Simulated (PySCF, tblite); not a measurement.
**C4H10GeN2Si2: geometry, infrared bands and NMR shifts**

Wanted: the infrared bands and NMR shifts of C4H10GeN2Si2 (`C=[CH][Ge@@]1([NH2])[SiH2][SiH2][C@H]1C#N`), by calculation.

Programs: tblite 0.8.0 and PySCF 2.14.0, with density-fitted response routines of our own. Each step states its level of theory. These are calculated values for one molecule in the gas phase, unless marked as measured. Atoms are numbered from 0 throughout.

## 1. The starting structure

19 atoms, charge 0, multiplicity 1; geometry from: force field or distance geometry start.

Bonds of the start (Å): C0–C1 1.34, C1–Ge2 1.91, Ge2–N3 1.88, Ge2–Si4 2.29, Si4–Si5 2.22, Si5–C6 1.89, C6–C7 1.47, C7–N8 1.16, C6–Ge2 1.96, C0–H9 1.09, C0–H10 1.07, C1–H11 1.08, N3–H12 1.06, N3–H13 1.04, Si4–H14 1.48, Si4–H15 1.47, Si5–H16 1.47, Si5–H17 1.48, C6–H18 1.11.

## 2. Optimising the geometry with GFN2-xTB

The job: settings as JSON, then the geometry in Å.

```
{"job": {"kind": "relax", "xc": "GFN2-xTB", "basis": "xTB"}, "charge": 0, "multiplicity": 1}
C      2.350800    -1.196800     0.385900
C      2.106800     0.121100     0.306100
Ge     0.385200     0.787300    -0.169100
N      0.332400     2.651600    -0.372800
Si    -0.581600    -0.300400    -1.936400
Si    -2.081900    -0.867500    -0.407700
C     -1.127800     0.126500     0.887800
C     -0.659500    -0.739900     1.980000
N     -0.295000    -1.433500     2.834500
H      1.550000    -1.910700     0.178500
H      3.324300    -1.560300     0.656700
H      2.907900     0.816300     0.525100
H      0.510500     3.047800     0.592100
H     -0.644600     2.896200    -0.616900
H     -1.116400     0.639400    -2.948700
H      0.227800    -1.434100    -2.392100
H     -3.397600    -0.280300    -0.673100
H     -2.060000    -2.316800    -0.129100
H     -1.741200     0.963400     1.291700
```

The run is started by

```bash
$ OMP_NUM_THREADS=1 python probes_run.py task.json out
```

One launch serves the whole session: the jobs run in the order shown.

Log:

```text
step      E/eV     max force
  0    -673.55921    2.932
  1    -673.85851    2.125
  2    -673.84188    5.543
  3    -673.98001    1.020
  4    -674.02070    0.853
  5    -674.07400    0.726
  6    -674.14492    0.470
  7    -674.16524    0.469
  8    -674.21043    0.390
  9    -674.23467    0.315
 10    -674.25226    0.355
 11    -674.26515    0.343
 12    -674.27781    0.284
 13    -674.28662    0.212
 14    -674.29233    0.184
 15    -674.29570    0.132
 16    -674.29830    0.130
 17    -674.30053    0.129
 18    -674.30281    0.149
 19    -674.30570    0.195
 20    -674.30963    0.260
 21    -674.31449    0.289
 22    -674.31955    0.241
 23    -674.32403    0.146
 24    -674.32772    0.153
 25    -674.33102    0.129
 26    -674.33428    0.151
 27    -674.33742    0.122
 28    -674.34013    0.116
 29    -674.34216    0.102
 30    -674.34358    0.087
 31    -674.34477    0.084
 32    -674.34597    0.083
 33    -674.34722    0.086
 34    -674.34842    0.092
 35    -674.34952    0.081
 36    -674.35055    0.081
 37    -674.35156    0.072
 38    -674.35254    0.082
 39    -674.35339    0.088
 40    -674.35402    0.067
 41    -674.35449    0.051
 42    -674.35494    0.058
 43    -674.35547    0.068
 44    -674.35604    0.082
 45    -674.35651    0.056
 46    -674.35682    0.044
 47    -674.35707    0.043
 48    -674.35737    0.065
 49    -674.35775    0.075
 50    -674.35814    0.058
 51    -674.35848    0.047
 52    -674.35881    0.046
 53    -674.35915    0.048
 54    -674.35952    0.050
 55    -674.35986    0.042
 56    -674.36016    0.040
 57    -674.36044    0.038
 58    -674.36075    0.046
 59    -674.36104    0.046
 60    -674.36128    0.033
 61    -674.36151    0.036
 62    -674.36181    0.039
 63    -674.36224    0.058
 64    -674.36275    0.057
 65    -674.36318    0.041
 66    -674.36345    0.037
 67    -674.36365    0.031
 68    -674.36384    0.034
 69    -674.36403    0.037
 70    -674.36425    0.036
 71    -674.36447    0.043
 72    -674.36468    0.048
 73    -674.36487    0.031
 74    -674.36501    0.026
 75    -674.36513    0.025
 76    -674.36525    0.036
 77    -674.36534    0.029
 78    -674.36541    0.019
 79    -674.36548    0.018
 80    -674.36556    0.023
 81    -674.36562    0.018
 82    -674.36566    0.012
 83    -674.36569    0.013
 84    -674.36573    0.016
 85    -674.36579    0.025
 86    -674.36587    0.031
 87    -674.36597    0.029
 88    -674.36608    0.033
 89    -674.36621    0.043
 90    -674.36638    0.042
 91    -674.36657    0.035
 92    -674.36675    0.035
 93    -674.36688    0.027
 94    -674.36698    0.026
 95    -674.36710    0.029
 96    -674.36724    0.026
 97    -674.36735    0.021
 98    -674.36742    0.016
 99    -674.36747    0.016
100    -674.36753    0.019
101    -674.36761    0.022
102    -674.36771    0.022
103    -674.36781    0.024
104    -674.36789    0.026
105    -674.36797    0.022
106    -674.36803    0.084
107    -674.36810    0.054
108    -674.36817    0.023
109    -674.36822    0.018
110    -674.36825    0.027
111    -674.36829    0.029
112    -674.36844    0.014
113    -674.36848    0.014
114    -674.36852    0.015
115    -674.36855    0.016
116    -674.36860    0.016
117    -674.36872    0.025
118    -674.36881    0.023
119    -674.36888    0.014
120    -674.36892    0.013
121    -674.36896    0.015
122    -674.36902    0.018
123    -674.36909    0.021
124    -674.36916    0.028
125    -674.36923    0.031
126    -674.36932    0.026
127    -674.36942    0.023
128    -674.36950    0.013
129    -674.36954    0.013
130    -674.36958    0.012
131    -674.36962    0.015
132    -674.36967    0.014
133    -674.36973    0.012
134    -674.36977    0.015
135    -674.36980    0.015
136    -674.36983    0.014
137    -674.36985    0.010
138    -674.36987    0.008
```

Relaxation path: (not every step is listed) (the energy doesn't fall at every step)

```tsv
step	energy from step 0 (eV)	largest force (eV/Å)
0	0.0000	2.9320
1	-0.2993	2.1245
2	-0.2827	5.5430
3	-0.4208	1.0199
4	-0.4615	0.8531
5	-0.5148	0.7262
6	-0.5857	0.4700
7	-0.6060	0.4690
8	-0.6512	0.3899
20	-0.7504	0.2595
32	-0.7868	0.0828
44	-0.7968	0.0817
56	-0.8009	0.0398
68	-0.8046	0.0337
80	-0.8063	0.0230
92	-0.8075	0.0349
104	-0.8087	0.0257
116	-0.8094	0.0155
128	-0.8103	0.0129
133	-0.8105	0.0121
134	-0.8106	0.0152
135	-0.8106	0.0146
136	-0.8106	0.0145
137	-0.8106	0.0099
138	-0.8107	0.0082
```

Distances of close pairs at the start and the end, largest changes first:

```tsv
bond	before (Å)	after (Å)	change (Å)
Ge2–C6	1.960	2.118	+0.158
Si4–Si5	2.216	2.347	+0.131
Ge2–Si4	2.289	2.402	+0.113
C1–Ge2	1.906	1.972	+0.066
C6–C7	1.471	1.409	-0.062
N3–H12	1.058	1.010	-0.048
Ge2–N3	1.876	1.836	-0.040
Si5–C6	1.891	1.931	+0.040
```

The next job starts from the end point, and lists it.

## 3. Infrared spectrum with GFN2-xTB

The job: settings as JSON, then the geometry in Å.

```
{"job": {"kind": "ir", "xc": "GFN2-xTB", "basis": "xTB"}, "charge": 0, "multiplicity": 1}
C      2.503554    -1.035754     0.741698
C      2.174114     0.188593     0.367194
Ge     0.412143     0.685636    -0.365148
N      0.480813     2.520010    -0.334691
Si    -0.837671    -0.258662    -2.186249
Si    -2.256560    -0.934390    -0.443462
C     -1.152450    -0.040108     0.864220
C     -0.682185    -0.887719     1.886143
N     -0.264859    -1.596946     2.688797
H      1.804744    -1.855024     0.684968
H      3.476818    -1.275602     1.144677
H      2.900171     0.989264     0.443124
H      0.831981     2.959943     0.504243
H     -0.325834     3.036039    -0.652076
H     -1.323300     0.730819    -3.156011
H     -0.114553    -1.267572    -2.965143
H     -3.616023    -0.378505    -0.391501
H     -2.345224    -2.370040    -0.167737
H     -1.675484     0.799269     1.329493
```

Log:

```text
mode    cm-1     km/mol
  1      13.5      1.66
  2      47.4      0.66
  3      81.4      2.89
  4      94.5      2.22
  5     109.8      7.43
  6     127.8      5.01
  7     141.3      2.23
  8     184.8      4.47
  9     219.4     34.78
 10     228.2      0.40
 11     294.6     18.49
 12     295.6     12.26
 13     310.9      0.63
 14     345.7      2.69
 15     390.5      2.26
 16     413.1     12.83
 17     441.3     20.96
 18     444.6     17.27
 19     457.6     84.73
 20     468.2    156.65
 21     503.7     35.69
 22     523.8    105.88
 23     536.7     31.98
 24     552.8    298.62
 25     621.1     60.87
 26     653.9    369.33
 27     691.9     43.12
 28     731.9    103.83
 29     771.4    271.85
 30     793.9    157.38
 31     910.2     11.35
 32     930.1     42.58
 33     983.7      4.87
 34    1012.1     18.62
 35    1059.2     25.33
 36    1151.8     92.95
 37    1225.7     22.38
 38    1406.9      3.05
 39    1495.8     27.29
 40    1651.2      2.51
 41    2186.1     80.02
 42    2195.1    371.01
 43    2217.2    345.84
 44    2239.0    366.01
 45    2355.7    418.52
 46    2919.8     23.38
 47    3010.2     40.94
 48    3061.9     42.07
 49    3095.9     39.10
 50    3422.9      0.33
 51    3460.8      4.59
```

Which atoms move in the most intense modes:

```tsv
cm⁻¹	km/mol	atoms
553	298.6	C6 26 %, H14 15 %, H15 13 %
654	369.3	H16 36 %, H17 29 %, Si5 11 %
771	271.9	H16 31 %, H17 27 %, H14 18 %, H15 17 %
794	157.4	H14 29 %, H15 29 %, H16 18 %, H17 16 %
2195	371.0	H14 66 %, H16 27 %
2217	345.8	H15 88 %
2239	366.0	H17 92 %
2356	418.5	C7 60 %, N8 38 %
```

## 4. Shielding tensors: PBE0/pcSseg-1

Same as in step 3 but for these lines:

```diff
@@ -1,2 +1,2 @@
-{"job": {"kind": "ir", "xc": "GFN2-xTB", "basis": "xTB"}, "charge": 0, "multiplicity": 1}
+{"job": {"kind": "nmr", "xc": "PBE0", "basis": "pcSseg-1"}, "charge": 0, "multiplicity": 1}
 C      2.503554    -1.035754     0.741698
```

Method: GIAO PBE0/pcSseg-1 NMR shielding, non-relativistic, gas phase.

Log:

```text
coarse grid: 75920 points
cycle   1  E = -2922.6709207159  dE =  2.166e-01  |g| = 1.057e+00  |ddm| = 4.297e+00
cycle   2  E = -2922.4522370412  dE =  2.187e-01  |g| = 1.431e+00  |ddm| = 1.861e+00
cycle   3  E = -2922.7770077323  dE = -3.248e-01  |g| = 4.025e-01  |ddm| = 1.433e+00
cycle   4  E = -2922.8106437054  dE = -3.364e-02  |g| = 1.054e-01  |ddm| = 3.699e-01
cycle   5  E = -2922.8126996773  dE = -2.056e-03  |g| = 2.630e-02  |ddm| = 9.732e-02
cycle   6  E = -2922.8128536827  dE = -1.540e-04  |g| = 7.267e-03  |ddm| = 2.806e-02
cycle   7  E = -2922.8128648109  dE = -1.113e-05  |g| = 1.824e-03  |ddm| = 9.016e-03
cycle   8  E = -2922.8128657473  dE = -9.364e-07  |g| = 3.996e-04  |ddm| = 2.869e-03
final grid: 157432 points
cycle   9  E = -2922.8128795943  dE =  1.771e-08  |g| = 6.678e-04  |ddm| = 2.506e-03
cycle  10  E = -2922.8128792863  dE =  3.080e-07  |g| = 1.323e-03  |ddm| = 1.704e-03
cycle  11  E = -2922.8128797008  dE = -4.145e-07  |g| = 1.649e-04  |ddm| = 1.093e-03
cycle  12  E = -2922.8128797071  dE = -6.341e-09  |g| = 3.577e-05  |ddm| = 1.706e-04
cycle  13  E = -2922.8128797074  dE = -2.924e-10  |g| = 5.407e-06  |ddm| = 3.697e-05
converged SCF energy = -2922.8128797074

GIAO shielding tensors (ppm)
atom      isotropic    diamagn.    paramagn.     s11        s22        s33       span
  0 C       37.206     256.806    -219.600    -85.425     32.119    164.925    250.349
  1 C       45.403     261.727    -216.324    -58.131     48.531    145.809    203.940
  2 Ge    1342.642    2758.179   -1415.538   1241.163   1361.918   1424.844    183.680
  3 N      237.958     321.091     -83.133    219.760    238.756    255.357     35.597
  4 Si     407.038     880.902    -473.865    314.592    415.017    491.504    176.911
  5 Si     407.643     879.967    -472.324    368.566    389.804    464.560     95.995
  6 C      167.139     261.910     -94.771    140.665    164.471    196.281     55.616
  7 C       62.339     260.216    -197.877    -58.948    -45.772    291.737    350.685
  8 N      -30.936     342.384    -373.320   -187.339   -153.089    247.620    434.959
  9 H       25.296      35.138      -9.842     20.675     24.502     30.710     10.035
 10 H       24.743      28.932      -4.189     21.963     24.229     28.036      6.073
 11 H       25.369      31.789      -6.420     23.221     24.057     28.830      5.610
 12 H       30.980      33.085      -2.104     23.196     26.766     42.979     19.783
 13 H       31.107      33.021      -1.914     22.907     28.107     42.309     19.402
 14 H       27.020      29.132      -2.111     23.545     24.922     32.595      9.050
 15 H       27.030      28.819      -1.789     23.374     24.773     32.944      9.571
 16 H       26.909      28.587      -1.678     23.442     24.498     32.786      9.344
 17 H       27.096      28.571      -1.476     23.811     25.307     32.169      8.359
 18 H       29.643      32.607      -2.964     26.365     28.037     34.527      8.162
```

It took 2.4 min on 1 thread of Arm Neoverse N1, shared host; peak memory 1.2 GiB.

Shifts follow as δ = σ(reference) − σ, with reference shieldings (ppm) from runs at the same level and on the same kind of geometry: ¹H TMS 31.72, ¹³C TMS 186.9, ²⁹Si TMS 349.2, ¹⁵N NH3 267.7, ⁷³Ge GeMe4 1331. The references are single molecules in the gas phase, so shifts against H2O, NH3, PH3, H3PO4 or CFCl3 are not on the usual liquid scales and can be off by tens of ppm. Atoms listed in one row are averaged.

```tsv
atoms	environment	σ (ppm)	δ (ppm)
C0	terminal =CH2 carbon	37.2	149.7
C1	alkene CH	45.4	141.5
C7	nitrile carbon	62.3	124.6
C6	sp3 CH bonded to Ge and Si, α to a nitrile	167.1	19.8
H10	hydrogen on a terminal =CH2 carbon	24.74	6.97
H9	hydrogen on a terminal =CH2 carbon	25.30	6.42
H11	hydrogen on an alkene CH	25.37	6.35
H16	hydrogen on a silicon bonded to C, Si, in a 4-membered ring	26.91	4.81
H14	hydrogen on a silicon bonded to Ge, Si, in a 4-membered ring	27.02	4.70
H15	hydrogen on a silicon bonded to Ge, Si, in a 4-membered ring	27.03	4.69
H17	hydrogen on a silicon bonded to C, Si, in a 4-membered ring	27.10	4.62
H18	hydrogen on an sp3 CH bonded to Ge and Si, α to a nitrile	29.64	2.07
H12, H13	hydrogen on a nitrogen bonded to Ge	31.04	0.67
Ge2	germanium bonded to 2 C, N, Si, in a 4-membered ring	1343	-12
N8	nitrile nitrogen	-30.9	298.7
N3	nitrogen bonded to Ge, 2 H	238.0	29.8
Si4	silicon bonded to Ge, Si, 2 H, in a 4-membered ring	407.0	-57.9
Si5	silicon bonded to C, Si, 2 H, in a 4-membered ring	407.6	-58.5
```

Charges from the same density, by scheme (e):

```tsv
atoms	Mulliken	IAO	Hirshfeld	ESP fit
C0	-0.10	-0.26	-0.08	-0.38
C1	-0.51	-0.38	-0.13	-0.28
Ge2	0.73	0.77	0.37	0.55
N3	-0.68	-0.79	-0.32	-1.01
Si4	0.19	0.15	0.16	0.07
Si5	0.45	0.49	0.26	0.23
C6	-0.79	-0.67	-0.19	-0.35
C7	0.14	0.14	0.05	0.39
N8	-0.28	-0.31	-0.26	-0.52
```

Mayer bond orders: C0–C1 1.93, C1–Ge2 0.91, Ge2–N3 0.96, Ge2–Si4 0.85, Si4–Si5 0.88, Si5–C6 0.80, C6–C7 1.04, C7–N8 3.01, C6–Ge2 0.69.

Ring of atoms Ge2, Si4, Si5, C6: NICS(0) 1.3, NICS(1) -0.8, NICS(1)zz 5.9 ppm (means of both faces).

Orbitals, density, ELF and potential are computed afterwards from the orbital file.

Frontier orbitals at PBE0/pcSseg-1, with the share of their density that lies nearest to each atom:

```tsv
orbital	energy (eV)	lies on
HOMO	-7.05	N3 30 %; C6 21 %; N8 16 %
LUMO	-1.25	Si4 18 %; Ge2 14 %; H14, H15 about 10 % each
```

ELF in a plane through or near 5 of the atoms.

Ten even steps from ' ' (0.00) to '@' (1.00):
```
                                                        
                                                        
                    ..----::                            
                  --##%%%%##==..                        
                ..++%%@@%%##++--                        
                  ++%%**--####++..                      
                  ..++##%%--::**::      ....::..        
                    ..++**::==%%++==::::**@@@@%%..      
              ....    ..--####::==**--==@@@@@@@@==      
              ::::..    ..++**==**++::--@@@@@@@@--      
                ....    ..--++****::    ==%%@@##        
                        ..::....            ..          
                      ::==++==..                        
                    **%%%%##**==..                      
                  ==%%@@%%**@@@@%%                      
                  ..++##==++@@@@@@..                    
                      ....::**%%**                      
                                                        
                                                        
                                                        
```
The map spans 12.4 Å across and 11.0 Å up, centred on the molecule. Atoms in the plane (x, y in Å): C6 (0.7, 0.6), C7 (-0.1, 1.7), N8 (-0.7, 2.7), H12 (-1.1, -2.5), H13 (0.4, -2.9).

On the surface of density 0.002 e/bohr³ the electrostatic potential runs from -2.05 V near N8 to 1.70 V near H13.

## 5. Results

```
                                                              quantity                                                     value
                             strongest single infrared mode (GFN2-xTB)                                     2356 cm⁻¹, 419 km/mol
                                          zero-point energy (GFN2-xTB)                                             76.5 kcal/mol
                                ¹³C shifts against TMS (PBE0/pcSseg-1)                             149.7, 141.5, 124.6, 19.8 ppm
¹H shifts against TMS (PBE0/pcSseg-1, means over atoms taken as alike)  6.97, 6.42, 6.35, 4.81, 4.70, 4.69, 4.62, 2.07, 0.67 ppm
                             ⁷³Ge shifts against GeMe4 (PBE0/pcSseg-1)                                                   -12 ppm
                                ¹⁵N shifts against NH3 (PBE0/pcSseg-1)                                           298.7, 29.8 ppm
                               ²⁹Si shifts against TMS (PBE0/pcSseg-1)                                          -57.9, -58.5 ppm
                                 surface potential, least and greatest                                        -2.05 V and 1.70 V
```

Over 138 steps the energy fell by 0.811 eV; of the close pairs, Ge2–C6 changed most, 1.960 to 2.118 Å. No mode is imaginary among the 51: a minimum at this level. The strongest single mode, at 2356 cm⁻¹, moves mainly C7 and N8. Unscaled tight-binding wavenumbers are off by several per cent, some by more. Its intensities can rank the bands wrongly. C0 (terminal =CH2 carbon) lies farthest downfield among carbon, at 149.7 ppm; as expected for a trigonal carbon in a double bond. At PBE0/pcSseg-1: The largest span, 435 ppm, is at N8, where the paramagnetic term is -373 ppm. At PBE0/pcSseg-1, counted by nearest atom on the grid, the HOMO lies on N3 30 %; C6 21 %, the LUMO on Si4 18 %; Ge2 14 %. Spin-orbit coupling is left out, which matters for shieldings and couplings at and beside the heavy atoms.
